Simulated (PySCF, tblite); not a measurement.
# FeF2 (quintet): changes of charge

What do calculations give for the changes of charge of FeF2 (quintet) (`[F][Fe][F]`)?

Computed with tblite 0.8.0 and PySCF 2.14.0 and routines of our own; the level stands in each step. Atoms count from 0.

## 1. The system as given

3 atoms, charge 0, multiplicity 5; geometry from: start built from the parent or by distance geometry.

## 2. Geometry optimisation with GFN2-xTB

What the job is given:

```
{"job": {"kind": "relax", "xc": "GFN2-xTB", "basis": "xTB"}, "charge": 0, "multiplicity": 5}
Fe    -0.559200    -0.336900    -0.012900
F      0.266100     0.158300     1.490100
F      0.316000     0.173500    -1.502300
```

On the command line:

```console
$ OMP_NUM_THREADS=1 python redox_run.py task.json out
```

One launch serves the whole session: the jobs run in the order shown.

The log of the run:

```text
step      E/eV     max force
  0    -344.11546    0.341
  1    -344.11809    0.208
  2    -344.11970    0.029
  3    -344.11972    0.021
  4    -344.11975    0.019
  5    -344.11977    0.023
  6    -344.11979    0.024
  7    -344.11981    0.019
  8    -344.11983    0.009
```

Along the way:

```tsv
step	energy from step 0 (eV)	largest force (eV/Å)
0	0.0000	0.3412
1	-0.0026	0.2078
2	-0.0042	0.0293
3	-0.0043	0.0210
4	-0.0043	0.0191
5	-0.0043	0.0230
6	-0.0043	0.0244
7	-0.0043	0.0194
8	-0.0044	0.0091
```

Distances of close pairs at the start and the end, largest changes first:

```tsv
bond	before (Å)	after (Å)	change (Å)
Fe0–F1	1.785	1.808	+0.023
Fe0–F2	1.801	1.809	+0.007
```

The final coordinates are the input of the step that follows.

## 3. Harmonic vibrations with GFN2-xTB

What the job is given:

```
{"job": {"kind": "ir", "xc": "GFN2-xTB", "basis": "xTB"}, "charge": 0, "multiplicity": 5}
Fe    -0.563924    -0.339717    -0.018461
F      0.269852     0.160607     1.505629
F      0.317024     0.174035    -1.512275
```

The log of the run:

```text
mode    cm-1     km/mol
  1     180.9     14.52
  2     503.5     90.50
  3     505.0    178.53
ZPE 7.114  H(298)-E 19.743  G(298)-E -66.047 kJ/mol  S 287.74 J/(mol K)
```

The strongest bands and the atoms that carry them (share of the mass-weighted mode):

```tsv
cm⁻¹	km/mol	atoms
181	14.5	F1 39 %, F2 39 %, Fe0 22 %
504	90.5	F2 62 %, Fe0 20 %, F1 18 %
505	178.5	F1 57 %, Fe0 31 %, F2 12 %
```

## 4. Optimising the geometry at BP86-D3(BJ)/def2-SVP

What the job is given:

```
{"job": {"xc": "BP86", "basis": "def2-SVP", "d3": "d3bj", "grid": 1, "kind": "geom"}, "charge": 0, "multiplicity": 5}
Fe    -0.563924    -0.339717    -0.018461
F      0.269852     0.160607     1.505629
F      0.317024     0.174035    -1.512275
```

The log of the run:

```text
step   0  E = -1463.29833893  max force = 0.038523
step   1  E = -1463.30822657  max force = 0.021954
step   2  E = -1463.31283325  max force = 0.015286
step   3  E = -1463.32307766  max force = 0.007403
step   4  E = -1463.32555916  max force = 0.014250
step   5  E = -1463.32642389  max force = 0.003062
step   6  E = -1463.32646771  max force = 0.000307
step   7  E = -1463.32647146  max force = 0.000164
optimisation converged
```

Run time: 41 s. Hardware: 1 thread of Arm Neoverse V1, shared host.

Along the way:

```tsv
step	energy from step 0 (eV)	largest force component (eV/Å)
0	0.0000	1.9809
1	-0.2691	1.1289
2	-0.3944	0.7860
3	-0.6732	0.3807
4	-0.7407	0.7328
5	-0.7642	0.1575
6	-0.7654	0.0158
7	-0.7655	0.0084
```

Close pairs (by a distance rule), those that changed most:

```tsv
bond	before (Å)	after (Å)	change (Å)
Fe0–F2	1.809	1.738	-0.071
Fe0–F1	1.808	1.738	-0.070
```

The final coordinates are the input of the step that follows.

```tsv
at the end point	value
point group (found at 0.08 Å tolerance)	Dinfh
rotational constants (GHz, main isotopes)	4.404, 4.404
dipole moment (D)	0.00
⟨S²⟩	6.005
```

## 5. Single point (FeF₂ (quintet)): wB97X-D3(BJ)/ma-def2-SVP

Geometry: BP86-D3(BJ)/def2-SVP.

What the job is given:

```
{"job": {"kind": "sp", "xc": "wB97X", "basis": "ma-def2-SVP", "d3": "d3bj", "grid": 2}, "charge": 0, "multiplicity": 5}
Fe     0.007986    -0.001236    -0.008359
F     -0.000389    -0.004917     1.729539
F      0.015361     0.001082    -1.746284
```

The log of the run:

```text
coarse grid: 18056 points
cycle   1  E = -1449.2978735396  dE =  1.236e+01  |g| = 3.143e+00  |ddm| = 1.289e+01
cycle   2  E = -1434.3526308127  dE =  1.495e+01  |g| = 6.276e+00  |ddm| = 1.829e+01
cycle   3  E = -1452.6467123530  dE = -1.829e+01  |g| = 3.871e+00  |ddm| = 1.356e+01
cycle   4  E = -1455.7045569439  dE = -3.058e+00  |g| = 3.691e+00  |ddm| = 1.132e+00
cycle   5  E = -1455.1875931569  dE =  5.170e-01  |g| = 3.750e+00  |ddm| = 2.400e-01
cycle   6  E = -1454.8805622302  dE =  3.070e-01  |g| = 3.792e+00  |ddm| = 2.230e-01
cycle   7  E = -1456.0497720583  dE = -1.169e+00  |g| = 3.676e+00  |ddm| = 4.630e-01
cycle   8  E = -1456.2197138380  dE = -1.699e-01  |g| = 3.590e+00  |ddm| = 3.725e-01
cycle   9  E = -1459.6800627639  dE = -3.460e+00  |g| = 2.732e+00  |ddm| = 1.149e+00
cycle  10  E = -1448.8969640542  dE =  1.078e+01  |g| = 3.325e+00  |ddm| = 1.334e+01
cycle  11  E = -1461.4337332996  dE = -1.254e+01  |g| = 1.914e+00  |ddm| = 1.329e+01
cycle  12  E = -1461.3249950850  dE =  1.087e-01  |g| = 2.117e+00  |ddm| = 9.020e-01
cycle  13  E = -1461.9299747414  dE = -6.050e-01  |g| = 1.621e+00  |ddm| = 3.327e-01
cycle  14  E = -1462.4155130423  dE = -4.855e-01  |g| = 1.079e+00  |ddm| = 6.554e-01
cycle  15  E = -1462.6923989552  dE = -2.769e-01  |g| = 6.663e-01  |ddm| = 5.107e-01
cycle  16  E = -1463.0290271917  dE = -3.366e-01  |g| = 1.838e-01  |ddm| = 6.683e-01
cycle  17  E = -1463.1154687939  dE = -8.644e-02  |g| = 1.276e-01  |ddm| = 3.938e-01
cycle  18  E = -1463.1415450055  dE = -2.608e-02  |g| = 4.413e-02  |ddm| = 2.632e-01
cycle  19  E = -1463.1431182114  dE = -1.573e-03  |g| = 1.043e-02  |ddm| = 8.468e-02
cycle  20  E = -1463.1432130497  dE = -9.484e-05  |g| = 3.217e-03  |ddm| = 1.962e-02
cycle  21  E = -1463.1432269803  dE = -1.393e-05  |g| = 1.030e-03  |ddm| = 6.176e-03
cycle  22  E = -1463.1432306772  dE = -3.697e-06  |g| = 6.449e-04  |ddm| = 3.852e-03
final grid: 36464 points
cycle  23  E = -1463.1430589844  dE = -1.676e-06  |g| = 6.181e-04  |ddm| = 2.185e-03
cycle  24  E = -1463.1430603492  dE = -1.365e-06  |g| = 6.161e-04  |ddm| = 1.998e-03
cycle  25  E = -1463.1430609824  dE = -6.331e-07  |g| = 4.929e-04  |ddm| = 9.391e-04
cycle  26  E = -1463.1430669935  dE = -6.011e-06  |g| = 2.317e-04  |ddm| = 1.363e-02
cycle  27  E = -1463.1430677739  dE = -7.804e-07  |g| = 1.285e-04  |ddm| = 4.395e-03
cycle  28  E = -1463.1430679889  dE = -2.151e-07  |g| = 3.622e-05  |ddm| = 3.185e-03
cycle  29  E = -1463.1430679933  dE = -4.368e-09  |g| = 2.082e-05  |ddm| = 3.256e-04
converged SCF energy = -1463.1430679933
```

It took 19 s on 1 thread of Arm Neoverse V1, shared host.

## 6. Single point (FeF2+ (quartet)): wB97X-D3(BJ)/ma-def2-SVP

Geometry: BP86-D3(BJ)/def2-SVP, that of another charge or spin state.

What the job is given:

```
{"job": {"kind": "sp", "xc": "wB97X", "basis": "ma-def2-SVP", "d3": "d3bj", "grid": 2}, "charge": 1, "multiplicity": 4}
Fe     0.007986    -0.001236    -0.008359
F     -0.000389    -0.004917     1.729539
F      0.015361     0.001082    -1.746284
```

The log of the run:

```text
coarse grid: 18056 points
cycle   1  E = -1449.0083583001  dE =  1.265e+01  |g| = 3.142e+00  |ddm| = 1.102e+01
cycle   2  E = -1433.2133279279  dE =  1.580e+01  |g| = 6.294e+00  |ddm| = 1.487e+01
cycle   3  E = -1451.6253488643  dE = -1.841e+01  |g| = 3.901e+00  |ddm| = 9.262e+00
cycle   4  E = -1454.7246138382  dE = -3.099e+00  |g| = 3.707e+00  |ddm| = 1.127e+00
cycle   5  E = -1454.3228661744  dE =  4.017e-01  |g| = 3.759e+00  |ddm| = 2.657e-01
cycle   6  E = -1454.2161818025  dE =  1.067e-01  |g| = 3.784e+00  |ddm| = 3.438e-01
cycle   7  E = -1454.0768206579  dE =  1.394e-01  |g| = 3.810e+00  |ddm| = 1.039e+00
cycle   8  E = -1454.1910700783  dE = -1.142e-01  |g| = 3.803e+00  |ddm| = 2.091e-01
cycle   9  E = -1454.2214812674  dE = -3.041e-02  |g| = 3.807e+00  |ddm| = 1.355e-01
cycle  10  E = -1442.1621971297  dE =  1.206e+01  |g| = 5.987e+00  |ddm| = 8.846e+00
cycle  11  E = -1461.4849024259  dE = -1.932e+01  |g| = 1.809e+00  |ddm| = 7.999e+00
...
cycle  49  E = -1462.6858546392  dE = -2.977e-08  |g| = 1.111e-04  |ddm| = 5.394e-04
cycle  50  E = -1462.6858546125  dE =  2.673e-08  |g| = 1.038e-04  |ddm| = 9.257e-04
cycle  51  E = -1462.6858544863  dE =  1.262e-07  |g| = 9.397e-05  |ddm| = 1.359e-03
cycle  52  E = -1462.6858543749  dE =  1.114e-07  |g| = 8.469e-05  |ddm| = 1.470e-03
cycle  53  E = -1462.6858542668  dE =  1.080e-07  |g| = 7.208e-05  |ddm| = 2.328e-03
cycle  54  E = -1462.6858542878  dE = -2.100e-08  |g| = 5.533e-05  |ddm| = 1.887e-03
cycle  55  E = -1462.6858542613  dE =  2.654e-08  |g| = 5.138e-05  |ddm| = 9.503e-04
cycle  56  E = -1462.6858542841  dE = -2.278e-08  |g| = 4.111e-05  |ddm| = 1.034e-03
cycle  57  E = -1462.6858542952  dE = -1.113e-08  |g| = 3.051e-05  |ddm| = 1.057e-03
cycle  58  E = -1462.6858542933  dE =  1.891e-09  |g| = 2.421e-05  |ddm| = 5.135e-04
converged SCF energy = -1462.6858542933
```

Run time: 29 s. Hardware: 1 thread of Arm Neoverse V1, shared host.

## 7. Geometry optimisation with GFN2-xTB

This step treats FeF₂+ (quartet).

What the job is given:

```
{"job": {"kind": "relax", "xc": "GFN2-xTB", "basis": "xTB"}, "charge": 1, "multiplicity": 4}
Fe     0.024200    -0.007400    -0.013600
F     -0.011100     0.003700     1.706500
F      0.032800    -0.006500    -1.743100
```

The log of the run:

```text
step      E/eV     max force
  0    -331.10287    2.312
  1    -331.23407    1.818
  2    -331.32908    1.630
  3    -331.38463    0.389
  4    -331.38895    0.063
  5    -331.38906    0.018
  6    -331.38906    0.017
  7    -331.38914    0.004
```

Relaxation path:

```tsv
step	energy from step 0 (eV)	largest force (eV/Å)
0	0.0000	2.3120
1	-0.1312	1.8180
2	-0.2262	1.6302
3	-0.2818	0.3891
4	-0.2861	0.0626
5	-0.2862	0.0185
6	-0.2862	0.0175
7	-0.2863	0.0040
```

Distances of close pairs at the start and the end, largest changes first:

```tsv
bond	before (Å)	after (Å)	change (Å)
Fe0–F2	1.730	1.614	-0.116
Fe0–F1	1.720	1.614	-0.107
```

The final coordinates are the input of the step that follows.

## 8. Vibrational analysis with GFN2-xTB

What the job is given:

```
{"job": {"kind": "ir", "xc": "GFN2-xTB", "basis": "xTB"}, "charge": 1, "multiplicity": 4}
Fe     0.015459    -0.003450    -0.016696
F     -0.005327     0.001459     1.596754
F      0.035788    -0.008156    -1.630269
```

The log of the run:

```text
mode    cm-1     km/mol
  1     149.8     65.56
  2     149.8     65.56
  3     650.3      0.00
  4     804.2    180.36
ZPE 10.491  H(298)-E 23.103  G(298)-E -55.350 kJ/mol  S 263.13 J/(mol K)
```

Which atoms move in the most intense modes:

```tsv
cm⁻¹	km/mol	atoms
150	65.6	Fe0 40 %, F1 30 %, F2 30 %
150	65.6	Fe0 40 %, F1 30 %, F2 30 %
804	180.4	Fe0 40 %, F1 30 %, F2 30 %
```

## 9. Optimising the geometry at BP86-D3(BJ)/def2-SVP

This step treats FeF2+ (quartet).

What the job is given:

```
{"job": {"xc": "BP86", "basis": "def2-SVP", "d3": "d3bj", "grid": 1, "kind": "geom"}, "charge": 1, "multiplicity": 4}
Fe     0.015459    -0.003450    -0.016696
F     -0.005327     0.001459     1.596754
F      0.035788    -0.008156    -1.630269
```

The log of the run:

```text
step   0  E = -1462.92253148  max force = 0.046612
step   1  E = -1462.92687155  max force = 0.014567
step   2  E = -1462.92745755  max force = 0.002800
step   3  E = -1462.92746610  max force = 0.000243
optimisation converged
```

Wall time 30 s (1 thread of Arm Neoverse V1, shared host).

Step by step:

```tsv
step	energy from step 0 (eV)	largest force component (eV/Å)
0	0.0000	2.3969
1	-0.1181	0.7491
2	-0.1340	0.1440
3	-0.1343	0.0125
```

Close pairs (by a distance rule), those that changed most:

```tsv
bond	before (Å)	after (Å)	change (Å)
Fe0–F1	1.614	1.671	+0.057
Fe0–F2	1.614	1.671	+0.057
```

The final coordinates are the input of the step that follows.

```tsv
at the end point	value
point group (found at 0.08 Å tolerance)	Dinfh
rotational constants (GHz, main isotopes)	4.764, 4.764
⟨S²⟩	3.764
```

## 10. Single point (FeF2 (quintet)): wB97X-D3(BJ)/ma-def2-SVP

Geometry: BP86-D3(BJ)/def2-SVP, that of another charge or spin state.

What the job is given:

```
{"job": {"kind": "sp", "xc": "wB97X", "basis": "ma-def2-SVP", "d3": "d3bj", "grid": 2}, "charge": 0, "multiplicity": 5}
Fe     0.015199    -0.003985    -0.016696
F      0.013161    -0.003507     1.654115
F      0.017166    -0.004432    -1.687511
```

The log of the run, shortened:

```text
coarse grid: 18056 points
cycle   1  E = -1449.4794461739  dE =  1.227e+01  |g| = 3.188e+00  |ddm| = 1.321e+01
cycle   2  E = -1436.9327585873  dE =  1.255e+01  |g| = 6.168e+00  |ddm| = 1.763e+01
cycle   3  E = -1452.9342010676  dE = -1.600e+01  |g| = 3.889e+00  |ddm| = 1.247e+01
cycle   4  E = -1456.0859604857  dE = -3.152e+00  |g| = 3.658e+00  |ddm| = 1.147e+00
cycle   5  E = -1455.5234294993  dE =  5.625e-01  |g| = 3.739e+00  |ddm| = 2.774e-01
cycle   6  E = -1455.1334955122  dE =  3.899e-01  |g| = 3.767e+00  |ddm| = 1.645e-01
cycle   7  E = -1455.2939953579  dE = -1.605e-01  |g| = 3.776e+00  |ddm| = 1.198e-01
cycle   8  E = -1460.1467845836  dE = -4.853e+00  |g| = 2.488e+00  |ddm| = 1.640e+00
cycle   9  E = -1462.9315207417  dE = -2.785e+00  |g| = 6.871e-01  |ddm| = 1.751e+00
cycle  10  E = -1463.0643702723  dE = -1.328e-01  |g| = 3.275e-01  |ddm| = 3.959e-01
[... 8 cycles left out ...]
cycle  19  E = -1463.1289843182  dE = -7.504e-03  |g| = 8.162e-02  |ddm| = 7.096e-01
cycle  20  E = -1463.1291443559  dE = -1.600e-04  |g| = 1.805e-02  |ddm| = 2.147e-01
cycle  21  E = -1463.1237649931  dE =  5.379e-03  |g| = 4.393e-02  |ddm| = 3.368e-01
cycle  22  E = -1463.1317760529  dE = -8.011e-03  |g| = 3.513e-02  |ddm| = 6.750e-01
cycle  23  E = -1463.1321394447  dE = -3.634e-04  |g| = 2.978e-02  |ddm| = 8.569e-02
cycle  24  E = -1463.1323968449  dE = -2.574e-04  |g| = 1.499e-02  |ddm| = 1.456e-02
cycle  25  E = -1463.1325169132  dE = -1.201e-04  |g| = 3.162e-03  |ddm| = 4.468e-02
cycle  26  E = -1463.1325038991  dE =  1.301e-05  |g| = 6.886e-03  |ddm| = 1.765e-02
cycle  27  E = -1463.1325220418  dE = -1.814e-05  |g| = 4.016e-04  |ddm| = 8.939e-03
cycle  28  E = -1463.1325221595  dE = -1.176e-07  |g| = 1.045e-04  |ddm| = 1.336e-03
final grid: 36464 points
cycle  29  E = -1463.1323478789  dE = -1.272e-08  |g| = 1.415e-04  |ddm| = 2.909e-04
cycle  30  E = -1463.1323478763  dE =  2.634e-09  |g| = 1.823e-04  |ddm| = 2.352e-04
cycle  31  E = -1463.1323478871  dE = -1.087e-08  |g| = 1.622e-05  |ddm| = 1.375e-04
cycle  32  E = -1463.1323478884  dE = -1.276e-09  |g| = 1.315e-05  |ddm| = 6.140e-05
converged SCF energy = -1463.1323478884
```

Run time: 18 s. Hardware: 1 thread of Arm Neoverse V1, shared host.

## 11. Single point (FeF2+ (quartet)): wB97X-D3(BJ)/ma-def2-SVP

Geometry: BP86-D3(BJ)/def2-SVP.

What the job is given:

```
{"job": {"kind": "sp", "xc": "wB97X", "basis": "ma-def2-SVP", "d3": "d3bj", "grid": 2}, "charge": 1, "multiplicity": 4}
Fe     0.015199    -0.003985    -0.016696
F      0.013161    -0.003507     1.654115
F      0.017166    -0.004432    -1.687511
```

The log of the run:

```text
coarse grid: 18056 points
cycle   1  E = -1449.1898402144  dE =  1.256e+01  |g| = 3.187e+00  |ddm| = 1.112e+01
cycle   2  E = -1435.5440742797  dE =  1.365e+01  |g| = 6.238e+00  |ddm| = 1.483e+01
cycle   3  E = -1451.8970259170  dE = -1.635e+01  |g| = 3.946e+00  |ddm| = 8.958e+00
cycle   4  E = -1455.0540906372  dE = -3.157e+00  |g| = 3.718e+00  |ddm| = 1.120e+00
cycle   5  E = -1454.7374609494  dE =  3.166e-01  |g| = 3.794e+00  |ddm| = 8.320e-01
cycle   6  E = -1454.8815335238  dE = -1.441e-01  |g| = 3.827e+00  |ddm| = 1.316e+00
cycle   7  E = -1455.5110448792  dE = -6.295e-01  |g| = 3.813e+00  |ddm| = 9.875e-01
cycle   8  E = -1455.0751766414  dE =  4.359e-01  |g| = 3.854e+00  |ddm| = 2.380e-01
cycle   9  E = -1455.1394584737  dE = -6.428e-02  |g| = 3.870e+00  |ddm| = 2.035e-01
cycle  10  E = -1442.6927363374  dE =  1.245e+01  |g| = 6.001e+00  |ddm| = 7.353e+00
cycle  11  E = -1461.6228345162  dE = -1.893e+01  |g| = 1.772e+00  |ddm| = 6.278e+00
cycle  12  E = -1462.4882340534  dE = -8.654e-01  |g| = 7.141e-01  |ddm| = 7.828e-01
cycle  13  E = -1462.6829945207  dE = -1.948e-01  |g| = 1.434e-01  |ddm| = 5.873e-01
cycle  14  E = -1462.6853882129  dE = -2.394e-03  |g| = 1.367e-01  |ddm| = 1.685e-01
cycle  15  E = -1462.6915479525  dE = -6.160e-03  |g| = 4.136e-02  |ddm| = 7.905e-02
cycle  16  E = -1462.6923947277  dE = -8.468e-04  |g| = 1.412e-02  |ddm| = 3.155e-02
cycle  17  E = -1462.6929636576  dE = -5.689e-04  |g| = 1.278e-02  |ddm| = 4.975e-02
cycle  18  E = -1462.6932256018  dE = -2.619e-04  |g| = 2.497e-03  |ddm| = 4.495e-02
cycle  19  E = -1462.6932564021  dE = -3.080e-05  |g| = 1.647e-03  |ddm| = 1.373e-02
cycle  20  E = -1462.6932736267  dE = -1.722e-05  |g| = 7.050e-04  |ddm| = 1.316e-02
cycle  21  E = -1462.6932771016  dE = -3.475e-06  |g| = 3.497e-04  |ddm| = 6.298e-03
final grid: 36464 points
cycle  22  E = -1462.6930993658  dE = -4.027e-07  |g| = 3.924e-04  |ddm| = 1.014e-03
cycle  23  E = -1462.6930995988  dE = -2.329e-07  |g| = 6.282e-04  |ddm| = 1.053e-03
cycle  24  E = -1462.6930997935  dE = -1.947e-07  |g| = 2.375e-04  |ddm| = 4.379e-04
cycle  25  E = -1462.6931004406  dE = -6.471e-07  |g| = 2.320e-04  |ddm| = 2.351e-03
cycle  26  E = -1462.6931007708  dE = -3.302e-07  |g| = 1.707e-04  |ddm| = 1.478e-03
cycle  27  E = -1462.6931010632  dE = -2.924e-07  |g| = 1.575e-04  |ddm| = 1.425e-03
cycle  28  E = -1462.6931016824  dE = -6.192e-07  |g| = 1.205e-04  |ddm| = 3.562e-03
cycle  29  E = -1462.6931022762  dE = -5.938e-07  |g| = 7.872e-05  |ddm| = 5.318e-03
cycle  30  E = -1462.6931024214  dE = -1.452e-07  |g| = 4.948e-05  |ddm| = 2.516e-03
cycle  31  E = -1462.6931024632  dE = -4.181e-08  |g| = 3.168e-05  |ddm| = 1.205e-03
cycle  32  E = -1462.6931024770  dE = -1.381e-08  |g| = 2.855e-05  |ddm| = 6.461e-04
cycle  33  E = -1462.6931024813  dE = -4.254e-09  |g| = 1.186e-05  |ddm| = 5.813e-04
converged SCF energy = -1462.6931024813
```

It took 28 s on 1 thread of Arm Neoverse V1, shared host.

## 12. Single point (FeF2 (quintet)): wB97X-D3(BJ)/ma-def2-SVP in acetonitrile

Geometry: BP86-D3(BJ)/def2-SVP.

What the job is given:

```
{"job": {"kind": "sp", "xc": "wB97X", "basis": "ma-def2-SVP", "d3": "d3bj", "grid": 2, "solvent": "acetonitrile"}, "charge": 0, "multiplicity": 5}
Fe     0.007986    -0.001236    -0.008359
F     -0.000389    -0.004917     1.729539
F      0.015361     0.001082    -1.746284
```

The log of the run:

```text
final grid: 36464 points
cycle   1  E = -1463.1587236748  dE = -1.096e-03  |g| = 2.258e-02  |ddm| = 1.486e-01
cycle   2  E = -1463.1587599306  dE = -3.626e-05  |g| = 2.528e-02  |ddm| = 3.518e-02
cycle   3  E = -1463.1589726600  dE = -2.127e-04  |g| = 3.130e-03  |ddm| = 1.992e-02
cycle   4  E = -1463.1589878559  dE = -1.520e-05  |g| = 8.272e-04  |ddm| = 1.096e-02
cycle   5  E = -1463.1589898172  dE = -1.961e-06  |g| = 3.862e-04  |ddm| = 4.451e-03
cycle   6  E = -1463.1589899809  dE = -1.637e-07  |g| = 1.336e-04  |ddm| = 1.082e-03
cycle   7  E = -1463.1589900056  dE = -2.469e-08  |g| = 2.693e-05  |ddm| = 4.468e-04
cycle   8  E = -1463.1589900083  dE = -2.758e-09  |g| = 1.941e-05  |ddm| = 1.127e-04
converged SCF energy = -1463.1589900083
```

It took 1.6 s on 1 thread of Arm Neoverse V1, shared host.

## 13. Single point (FeF₂+ (quartet)): wB97X-D3(BJ)/ma-def2-SVP in acetonitrile

Geometry: BP86-D3(BJ)/def2-SVP.

What the job is given:

```
{"job": {"kind": "sp", "xc": "wB97X", "basis": "ma-def2-SVP", "d3": "d3bj", "grid": 2, "solvent": "acetonitrile"}, "charge": 1, "multiplicity": 4}
Fe     0.015199    -0.003985    -0.016696
F      0.013161    -0.003507     1.654115
F      0.017166    -0.004432    -1.687511
```

The log of the run:

```text
final grid: 36464 points
cycle   1  E = -1462.8089011518  dE = -4.218e-04  |g| = 5.380e-02  |ddm| = 1.260e-01
cycle   2  E = -1462.8063877999  dE =  2.513e-03  |g| = 1.021e-01  |ddm| = 9.387e-02
cycle   3  E = -1462.8098363682  dE = -3.449e-03  |g| = 3.815e-03  |ddm| = 6.464e-02
cycle   4  E = -1462.8098442186  dE = -7.850e-06  |g| = 1.290e-03  |ddm| = 3.488e-03
cycle   5  E = -1462.8098466127  dE = -2.394e-06  |g| = 6.350e-04  |ddm| = 2.297e-03
cycle   6  E = -1462.8098479636  dE = -1.351e-06  |g| = 4.897e-04  |ddm| = 1.735e-03
cycle   7  E = -1462.8098500259  dE = -2.062e-06  |g| = 4.110e-04  |ddm| = 3.321e-03
cycle   8  E = -1462.8098528652  dE = -2.839e-06  |g| = 3.413e-04  |ddm| = 5.679e-03
cycle   9  E = -1462.8098577022  dE = -4.837e-06  |g| = 1.821e-04  |ddm| = 1.520e-02
cycle  10  E = -1462.8098585460  dE = -8.437e-07  |g| = 9.401e-05  |ddm| = 6.499e-03
cycle  11  E = -1462.8098586146  dE = -6.861e-08  |g| = 9.203e-05  |ddm| = 1.317e-03
cycle  12  E = -1462.8098586401  dE = -2.555e-08  |g| = 4.240e-05  |ddm| = 6.597e-04
cycle  13  E = -1462.8098586509  dE = -1.072e-08  |g| = 1.839e-05  |ddm| = 7.024e-04
cycle  14  E = -1462.8098586529  dE = -2.047e-09  |g| = 9.517e-06  |ddm| = 1.189e-04
converged SCF energy = -1462.8098586529
```

It took 2.5 s on 1 thread of Arm Neoverse V1, shared host.

(Continued in part 2 of 2.)
